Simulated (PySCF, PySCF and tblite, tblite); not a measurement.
# C₇H₁₀O₃: conformers and averaged spectra, part 3 of 4

PySCF and tblite. Atoms count from 0. The steps go on from the part before.

### Step 9. Single-point energy, conformer 3: B3LYP/def2-SVP in tetrahydrofuran

What the job is given:

```
{"job": {"xc": "B3LYP", "basis": "def2-SVP", "solvent": "tetrahydrofuran", "kind": "sp"}, "charge": 0, "multiplicity": 1}
C      2.547694     0.869709     0.200816
C      1.402005     0.539739     0.765184
C      0.160840     0.060232     0.060530
C      0.311706    -0.027229    -1.457424
C     -1.008691     0.985329     0.425421
O     -2.259143     0.469036    -0.008597
C     -2.494209    -0.843331    -0.104045
O     -3.559942    -1.233629    -0.472178
O     -1.527217    -1.717894     0.190469
C     -0.241986    -1.305655     0.633983
H      2.711940     0.825202    -0.860852
H      3.381611     1.202957     0.793936
H      1.298071     0.605770     1.841131
H      1.103833    -0.724272    -1.719009
H     -0.613155    -0.377145    -1.911828
H      0.544899     0.950733    -1.870961
H     -1.050672     1.137862     1.511539
H     -0.912827     1.959648    -0.060610
H     -0.243244    -1.273996     1.731115
H      0.443341    -2.092386     0.308344
```

The log of the run:

```text
coarse grid: 17064 points
cycle   1  E = -497.7197802053  dE =  1.692e+00  |g| = 1.097e+00  |ddm| = 4.831e+00
cycle   2  E = -497.3046845666  dE =  4.151e-01  |g| = 1.843e+00  |ddm| = 2.307e+00
cycle   3  E = -497.9300711054  dE = -6.254e-01  |g| = 3.113e-01  |ddm| = 1.631e+00
cycle   4  E = -497.9480585047  dE = -1.799e-02  |g| = 8.656e-02  |ddm| = 3.011e-01
cycle   5  E = -497.9492732889  dE = -1.215e-03  |g| = 2.313e-02  |ddm| = 7.066e-02
cycle   6  E = -497.9493964464  dE = -1.232e-04  |g| = 5.766e-03  |ddm| = 2.765e-02
cycle   7  E = -497.9494032227  dE = -6.776e-06  |g| = 2.163e-03  |ddm| = 7.397e-03
final grid: 165800 points
cycle   8  E = -498.0602295233  dE = -6.843e-05  |g| = 8.286e-03  |ddm| = 5.482e-02
cycle   9  E = -498.0602090687  dE =  2.045e-05  |g| = 1.252e-02  |ddm| = 2.139e-02
cycle  10  E = -498.0602462836  dE = -3.721e-05  |g| = 1.720e-03  |ddm| = 1.315e-02
cycle  11  E = -498.0602469403  dE = -6.567e-07  |g| = 2.976e-04  |ddm| = 1.585e-03
cycle  12  E = -498.0602469517  dE = -1.138e-08  |g| = 1.743e-04  |ddm| = 3.732e-04
cycle  13  E = -498.0602469574  dE = -5.767e-09  |g| = 3.894e-05  |ddm| = 1.523e-04
cycle  14  E = -498.0602469577  dE = -2.974e-10  |g| = 1.374e-05  |ddm| = 4.389e-05
converged SCF energy = -498.0602469577
```

It took 14 s on 1 thread of AMD EPYC 7B13, shared host; peak memory 0.84 GiB.

In short: HOMO -7.48 eV, LUMO -0.06 eV; dipole 7.16 D.

### Step 10. Shieldings, conformer 4: KT3/pcSseg-1 in tetrahydrofuran

What the job is given:

```
{"job": {"xc": "KT3", "basis": "pcSseg-1", "solvent": "tetrahydrofuran", "kind": "nmr", "pop": false}, "charge": 0, "multiplicity": 1}
C     -1.462764     1.034440    -1.723115
C     -0.432795     0.386759    -1.214019
C     -0.193965     0.083864     0.245025
C     -1.292033     0.609021     1.164474
C      1.162962     0.665040     0.666961
O      2.252416     0.050421    -0.005963
C      2.210594    -1.219546    -0.421457
O      3.151768    -1.696001    -0.978756
O      1.105904    -1.948531    -0.233267
C     -0.039940    -1.432582     0.428747
H     -2.266406     1.426680    -1.125187
H     -1.539977     1.199431    -2.783853
H      0.342292     0.018213    -1.874173
H     -1.371135     1.689105     1.076402
H     -2.246788     0.160523     0.903865
H     -1.069639     0.364670     2.200707
H      1.234271     1.728403     0.422735
H      1.305258     0.541175     1.748452
H     -0.889007    -1.973971     0.002796
H      0.033836    -1.676435     1.496590
```

The log of the run:

```text
coarse grid: 17064 points
cycle   1  E = -505.4017708349  dE =  1.572e+00  |g| = 1.214e+00  |ddm| = 4.109e+00
cycle   2  E = -504.6160773316  dE =  7.857e-01  |g| = 2.305e+00  |ddm| = 2.427e+00
cycle   3  E = -505.6209437272  dE = -1.005e+00  |g| = 5.305e-01  |ddm| = 1.907e+00
cycle   4  E = -505.6766770068  dE = -5.573e-02  |g| = 1.343e-01  |ddm| = 4.616e-01
cycle   5  E = -505.6793466322  dE = -2.670e-03  |g| = 4.980e-02  |ddm| = 1.020e-01
cycle   6  E = -505.6798942134  dE = -5.476e-04  |g| = 1.127e-02  |ddm| = 4.605e-02
cycle   7  E = -505.6799196329  dE = -2.542e-05  |g| = 4.851e-03  |ddm| = 1.209e-02
cycle   8  E = -505.6799246489  dE = -5.016e-06  |g| = 1.741e-03  |ddm| = 4.804e-03
final grid: 165800 points
cycle   9  E = -505.7886376416  dE = -3.492e-04  |g| = 2.221e-02  |ddm| = 8.501e-02
cycle  10  E = -505.7884856519  dE =  1.520e-04  |g| = 3.632e-02  |ddm| = 4.149e-02
cycle  11  E = -505.7887166501  dE = -2.310e-04  |g| = 4.386e-03  |ddm| = 2.655e-02
cycle  12  E = -505.7887208658  dE = -4.216e-06  |g| = 1.442e-03  |ddm| = 4.784e-03
cycle  13  E = -505.7887213164  dE = -4.505e-07  |g| = 4.287e-04  |ddm| = 1.302e-03
cycle  14  E = -505.7887213513  dE = -3.496e-08  |g| = 1.425e-04  |ddm| = 4.022e-04
cycle  15  E = -505.7887213550  dE = -3.672e-09  |g| = 5.420e-05  |ddm| = 1.306e-04
cycle  16  E = -505.7887213556  dE = -6.135e-10  |g| = 1.146e-05  |ddm| = 4.584e-05
converged SCF energy = -505.7887213556

GIAO shielding tensors (ppm)
atom      isotropic    diamagn.    paramagn.     s11        s22        s33       span
  0 C       76.075     254.082    -178.007    -21.416     79.689    169.951    191.366
  1 C       49.429     257.257    -207.828    -65.770     52.099    161.959    227.729
  2 C      147.412     252.867    -105.454    132.395    141.770    168.072     35.677
  3 C      168.513     246.390     -77.877    158.475    161.663    185.399     26.923
  4 C      105.483     248.802    -143.318     78.590     97.560    140.299     61.709
  5 O      179.658     397.727    -218.069     48.761    237.492    252.720    203.959
  6 C       42.056     247.729    -205.673    -33.880     66.268     93.780    127.660
  7 O       53.188     397.539    -344.351    -77.654    -30.922    268.140    345.794
  8 O      179.631     397.728    -218.097     48.741    237.445    252.707    203.966
  9 C      105.491     248.795    -143.303     78.598     97.566    140.309     61.711
 10 H       26.379      32.892      -6.514     23.429     24.531     31.175      7.746
 11 H       26.285      29.396      -3.111     23.974     24.836     30.044      6.070
 12 H       25.017      34.258      -9.242     22.363     22.480     30.206      7.843
 13 H       30.520      31.384      -0.864     26.931     27.907     36.722      9.791
 14 H       30.521      31.384      -0.863     26.934     27.905     36.723      9.789
 15 H       30.977      30.856       0.121     26.607     29.047     37.278     10.672
 16 H       27.458      31.402      -3.945     23.058     28.312     31.003      7.945
 17 H       27.004      31.770      -4.766     22.216     28.299     30.497      8.282
 18 H       27.457      31.400      -3.943     23.058     28.311     31.002      7.945
 19 H       27.004      31.771      -4.767     22.216     28.299     30.497      8.281
```

Wall time 30 s (1 thread of AMD EPYC 7B13, shared host); peak memory 1 GiB.

This run: HOMO -6.58 eV, LUMO -0.81 eV; dipole 7.36 D.

### Step 11. Single-point energy, conformer 4: B3LYP/def2-SVP in tetrahydrofuran

The job, as its differences from that of step 10:

```diff
@@ -1,2 +1,2 @@
-{"job": {"xc": "KT3", "basis": "pcSseg-1", "solvent": "tetrahydrofuran", "kind": "nmr", "pop": false}, "charge": 0, "multiplicity": 1}
+{"job": {"xc": "B3LYP", "basis": "def2-SVP", "solvent": "tetrahydrofuran", "kind": "sp"}, "charge": 0, "multiplicity": 1}
 C     -1.462764     1.034440    -1.723115
```

The log of the run:

```text
coarse grid: 17064 points
cycle   1  E = -497.7170996391  dE =  1.694e+00  |g| = 1.100e+00  |ddm| = 4.843e+00
cycle   2  E = -497.2959294776  dE =  4.212e-01  |g| = 1.853e+00  |ddm| = 2.319e+00
cycle   3  E = -497.9281648669  dE = -6.322e-01  |g| = 3.143e-01  |ddm| = 1.639e+00
cycle   4  E = -497.9465677737  dE = -1.840e-02  |g| = 8.611e-02  |ddm| = 3.064e-01
cycle   5  E = -497.9477694346  dE = -1.202e-03  |g| = 2.319e-02  |ddm| = 6.931e-02
cycle   6  E = -497.9478936662  dE = -1.242e-04  |g| = 5.068e-03  |ddm| = 2.673e-02
cycle   7  E = -497.9478991193  dE = -5.453e-06  |g| = 1.561e-03  |ddm| = 6.326e-03
final grid: 165800 points
cycle   8  E = -498.0591151818  dE = -6.924e-05  |g| = 8.012e-03  |ddm| = 5.528e-02
cycle   9  E = -498.0591009736  dE =  1.421e-05  |g| = 1.131e-02  |ddm| = 1.954e-02
cycle  10  E = -498.0591305763  dE = -2.960e-05  |g| = 1.605e-03  |ddm| = 1.180e-02
cycle  11  E = -498.0591311214  dE = -5.451e-07  |g| = 3.293e-04  |ddm| = 1.489e-03
cycle  12  E = -498.0591311383  dE = -1.694e-08  |g| = 1.641e-04  |ddm| = 3.906e-04
cycle  13  E = -498.0591311434  dE = -5.055e-09  |g| = 3.572e-05  |ddm| = 1.426e-04
cycle  14  E = -498.0591311436  dE = -2.262e-10  |g| = 1.496e-05  |ddm| = 4.143e-05
converged SCF energy = -498.0591311436
```

Wall time 14 s (1 thread of AMD EPYC 7B13, shared host); peak memory 0.82 GiB.

Key values: HOMO -7.42 eV, LUMO 0.11 eV; dipole 7.33 D.

### Step 12. Couplings, conformer 1: B3LYP/6-31G*+pcJ-1

What the job is given:

```
{"job": {"xc": "B3LYP", "basis": {"default": "6-31G*", "H": "pcJ-1"}, "nuclei": ["H", "F", "P", "Si", "B"], "kind": "j"}, "charge": 0, "multiplicity": 1}
C     -0.985803    -2.015118     0.032572
C     -1.050173    -0.755183     0.417941
C     -0.318275     0.418548    -0.186628
C     -1.316942     1.528794    -0.518717
C      0.495693     0.052661    -1.426778
O      1.585461    -0.813021    -1.130158
C      2.149437    -0.867433     0.079840
O      3.020572    -1.653661     0.295207
O      1.735830    -0.044653     1.049189
C      0.721232     0.922670     0.822711
H     -0.378806    -2.353749    -0.789316
H     -1.544943    -2.778005     0.546860
H     -1.666412    -0.480567     1.264782
H     -0.808368     2.400458    -0.924033
H     -2.035872     1.172815    -1.252398
H     -1.855444     1.829002     0.376520
H     -0.110733    -0.475973    -2.166847
H      0.894998     0.963130    -1.891725
H      0.278293     1.110499     1.804193
H      1.185107     1.849465     0.460462
```

The log of the run:

```text
coarse grid: 17064 points
cycle   1  E = -498.2513139076  dE =  1.798e+00  |g| = 1.122e+00  |ddm| = 4.135e+00
cycle   2  E = -497.6900149222  dE =  5.613e-01  |g| = 2.037e+00  |ddm| = 2.451e+00
cycle   3  E = -498.4663574911  dE = -7.763e-01  |g| = 4.045e-01  |ddm| = 1.871e+00
cycle   4  E = -498.4983247922  dE = -3.197e-02  |g| = 9.747e-02  |ddm| = 3.769e-01
cycle   5  E = -498.4997928908  dE = -1.468e-03  |g| = 3.152e-02  |ddm| = 7.683e-02
cycle   6  E = -498.5000247139  dE = -2.318e-04  |g| = 6.472e-03  |ddm| = 3.196e-02
cycle   7  E = -498.5000329613  dE = -8.247e-06  |g| = 2.067e-03  |ddm| = 6.859e-03
final grid: 165800 points
cycle   8  E = -498.4186703383  dE = -5.206e-05  |g| = 9.543e-03  |ddm| = 3.518e-02
cycle   9  E = -498.4186395499  dE =  3.079e-05  |g| = 1.500e-02  |ddm| = 2.268e-02
cycle  10  E = -498.4186918407  dE = -5.229e-05  |g| = 2.701e-03  |ddm| = 1.491e-02
cycle  11  E = -498.4186933865  dE = -1.546e-06  |g| = 4.085e-04  |ddm| = 2.179e-03
cycle  12  E = -498.4186934108  dE = -2.433e-08  |g| = 2.035e-04  |ddm| = 4.968e-04
cycle  13  E = -498.4186934189  dE = -8.067e-09  |g| = 5.730e-05  |ddm| = 1.844e-04
cycle  14  E = -498.4186934196  dE = -6.717e-10  |g| = 1.982e-05  |ddm| = 5.917e-05
converged SCF energy = -498.4186934196

Indirect spin-spin couplings (Hz)
  i      j    bonds     total        FC       PSO       DSO        SD
 10 H   11 H    2     -1.847    -1.276     2.491    -3.062         -
 10 H   12 H    3     17.405    18.904     1.453    -2.951         -
 10 H   13 H    5     -0.694    -0.381     0.749    -1.063         -
 10 H   15 H    5     -0.331     0.046     0.788    -1.165         -
 10 H   16 H    5      0.633    -0.178    -1.839     2.651         -
 10 H   17 H    5     -0.353    -0.006     0.734    -1.082         -
 10 H   18 H    5     -0.360     0.024     0.758    -1.143         -
 10 H   19 H    5     -0.619    -0.216     0.883    -1.285         -
 11 H   12 H    3     12.425    12.856    -0.089    -0.341         -
 11 H   13 H    5     -0.385     0.029     0.931    -1.345         -
 11 H   15 H    5     -0.235     0.018     0.523    -0.777         -
 11 H   16 H    5     -0.301     0.006     0.514    -0.821         -
 11 H   17 H    5     -0.618    -0.087     1.081    -1.612         -
 11 H   18 H    5     -0.155     0.080     0.457    -0.693         -
 11 H   19 H    5     -0.274     0.192     1.006    -1.472         -
 12 H   14 H    4     -0.191    -0.174     0.168    -0.185         -
 12 H   15 H    4      0.431    -0.151    -1.161     1.743         -
 12 H   16 H    4     -0.725    -0.264     0.927    -1.387         -
 12 H   17 H    4      1.396     1.899     1.250    -1.753         -
 12 H   18 H    4      0.421    -0.172    -1.114     1.707         -
 12 H   19 H    4     -0.372    -0.015     0.947    -1.304         -
 13 H   14 H    2    -13.745   -13.324     1.921    -2.342         -
 13 H   15 H    2    -13.915   -13.506     1.911    -2.320         -
 13 H   16 H    4     -0.290    -0.183     0.332    -0.438         -
 13 H   17 H    4      0.458    -0.189    -1.394     2.040         -
 13 H   18 H    4     -0.331    -0.235     0.347    -0.443         -
 13 H   19 H    4      0.379    -0.221    -1.288     1.887         -
 14 H   15 H    2    -14.740   -14.323     1.932    -2.348         -
 14 H   16 H    4      0.264    -0.171    -0.927     1.362         -
 14 H   17 H    4     -0.208    -0.239     0.056    -0.025         -
 14 H   18 H    4     -0.863    -0.483     1.025    -1.405         -
 14 H   19 H    4     -0.559    -0.197     0.976    -1.337         -
 15 H   16 H    4     -0.854    -0.451     1.001    -1.404         -
 15 H   17 H    4     -0.359     0.001     0.956    -1.316         -
 15 H   18 H    4      0.299    -0.164    -0.928     1.391         -
 15 H   19 H    4     -0.214    -0.234     0.101    -0.081         -
 16 H   17 H    2    -11.955   -11.740     1.322    -1.538         -
 16 H   18 H    4      3.644     4.200     1.346    -1.902         -
 17 H   18 H    4     -0.289     0.172     1.041    -1.503         -
 17 H   19 H    4      0.586    -0.003    -1.303     1.891         -
 18 H   19 H    2    -11.438   -11.189     1.370    -1.618         -
```

Wall time 44 s (1 thread of AMD EPYC 7B13, shared host); peak memory 1.2 GiB.

This run: HOMO -7.46 eV, LUMO 0.02 eV; dipole 5.89 D.

### Step 13. Couplings, conformer 2: B3LYP/6-31G*+pcJ-1

What the job is given:

```
{"job": {"xc": "B3LYP", "basis": {"default": "6-31G*", "H": "pcJ-1"}, "nuclei": ["H", "F", "P", "Si", "B"], "kind": "j"}, "charge": 0, "multiplicity": 1}
C     -2.390627    -0.855230     0.722163
C     -1.644180    -0.366600    -0.249556
C     -0.215860     0.096809    -0.144221
C     -0.172165     1.621844    -0.308990
C      0.611020    -0.584792    -1.241739
O      1.995538    -0.285436    -1.137288
C      2.578503    -0.028361     0.038203
O      3.744190     0.222702     0.083413
O      1.850938    -0.029217     1.158419
C      0.458270    -0.319494     1.163569
H     -2.031256    -0.992256     1.726982
H     -3.413784    -1.138916     0.545347
H     -2.064067    -0.240464    -1.239186
H      0.851424     1.988693    -0.266572
H     -0.601622     1.909660    -1.265755
H     -0.743606     2.096348     0.485509
H      0.479188    -1.673599    -1.188730
H      0.317178    -0.244914    -2.238328
H      0.326597    -1.395387     1.333779
H      0.059174     0.229288     2.019946
```

The log of the run:

```text
coarse grid: 17064 points
cycle   1  E = -498.2497822313  dE =  1.795e+00  |g| = 1.124e+00  |ddm| = 4.135e+00
cycle   2  E = -497.6869390256  dE =  5.628e-01  |g| = 2.041e+00  |ddm| = 2.428e+00
cycle   3  E = -498.4645661393  dE = -7.776e-01  |g| = 4.051e-01  |ddm| = 1.860e+00
cycle   4  E = -498.4964929186  dE = -3.193e-02  |g| = 9.813e-02  |ddm| = 3.726e-01
cycle   5  E = -498.4979970933  dE = -1.504e-03  |g| = 3.076e-02  |ddm| = 7.883e-02
cycle   6  E = -498.4982190964  dE = -2.220e-04  |g| = 6.934e-03  |ddm| = 3.269e-02
cycle   7  E = -498.4982278667  dE = -8.770e-06  |g| = 2.924e-03  |ddm| = 8.189e-03
final grid: 165800 points
cycle   8  E = -498.4179324983  dE = -6.049e-05  |g| = 1.037e-02  |ddm| = 4.047e-02
cycle   9  E = -498.4178895697  dE =  4.293e-05  |g| = 1.679e-02  |ddm| = 2.542e-02
cycle  10  E = -498.4179589425  dE = -6.937e-05  |g| = 2.535e-03  |ddm| = 1.678e-02
cycle  11  E = -498.4179603895  dE = -1.447e-06  |g| = 4.566e-04  |ddm| = 2.130e-03
cycle  12  E = -498.4179604197  dE = -3.021e-08  |g| = 2.341e-04  |ddm| = 5.198e-04
cycle  13  E = -498.4179604300  dE = -1.030e-08  |g| = 6.899e-05  |ddm| = 2.106e-04
cycle  14  E = -498.4179604310  dE = -9.775e-10  |g| = 1.924e-05  |ddm| = 6.823e-05
converged SCF energy = -498.4179604310

Indirect spin-spin couplings (Hz)
  i      j    bonds     total        FC       PSO       DSO        SD
 10 H   11 H    2     -1.358    -0.698     2.692    -3.352         -
 10 H   12 H    3     17.577    19.134     1.571    -3.128         -
 10 H   13 H    5     -0.824    -0.547     0.655    -0.932         -
 10 H   14 H    5     -0.334     0.023     0.736    -1.093         -
 10 H   17 H    5     -0.253     0.121     0.816    -1.190         -
 10 H   18 H    5      0.625    -0.084    -1.498     2.207         -
 10 H   19 H    5      0.671    -0.049    -1.558     2.278         -
 11 H   12 H    3     12.619    13.083    -0.010    -0.454         -
 11 H   13 H    5     -0.579    -0.173     0.900    -1.307         -
 11 H   14 H    5     -0.210     0.043     0.506    -0.759         -
 11 H   17 H    5     -0.196     0.045     0.540    -0.781         -
 11 H   18 H    5     -0.229     0.045     0.484    -0.758         -
 11 H   19 H    5     -0.230     0.081     0.590    -0.901         -
 12 H   13 H    4     -0.269     0.099     0.976    -1.344         -
 12 H   14 H    4      0.365    -0.117    -0.947     1.429         -
 12 H   15 H    4     -0.327    -0.184     0.406    -0.549         -
 12 H   17 H    4      0.404    -0.177    -1.048     1.630         -
 12 H   18 H    4     -0.892    -0.484     0.844    -1.252         -
 12 H   19 H    4     -1.019    -0.519     1.040    -1.541         -
 13 H   14 H    2    -14.227   -13.933     1.671    -1.965         -
 13 H   15 H    2    -13.901   -13.598     1.673    -1.976         -
 13 H   16 H    4     -0.924    -0.409     1.144    -1.659         -
 13 H   17 H    4     -0.243    -0.257    -0.002     0.017         -
 13 H   18 H    4     -0.793    -0.279     1.126    -1.640         -
 13 H   19 H    4     -0.155    -0.195    -0.092     0.133         -
 14 H   15 H    2    -14.058   -13.679     1.834    -2.212         -
 14 H   16 H    4     -0.259     0.118     0.937    -1.313         -
 14 H   17 H    4      0.373    -0.203    -1.201     1.777         -
 14 H   18 H    4      2.330     2.831     1.281    -1.782         -
 14 H   19 H    4     -0.222     0.178     0.987    -1.386         -
 15 H   16 H    4      2.093     2.581     1.291    -1.778         -
 15 H   17 H    4     -0.301     0.080     1.003    -1.384         -
 15 H   18 H    4     -0.289     0.090     0.921    -1.300         -
 15 H   19 H    4      0.353    -0.211    -1.227     1.791         -
 16 H   17 H    2    -11.656   -11.415     1.365    -1.606         -
 16 H   18 H    4      0.571    -0.025    -1.323     1.918         -
 16 H   19 H    4     -0.308     0.156     1.051    -1.516         -
 17 H   18 H    4     -0.265     0.204     1.035    -1.504         -
 17 H   19 H    4      3.512     4.067     1.340    -1.895         -
 18 H   19 H    2    -11.218   -11.001     1.331    -1.548         -
```

Wall time 44 s (1 thread of AMD EPYC 7B13, shared host); peak memory 1.2 GiB.

Key values: HOMO -7.53 eV, LUMO -0.25 eV; dipole 5.91 D.

[end of part 3 of 4]
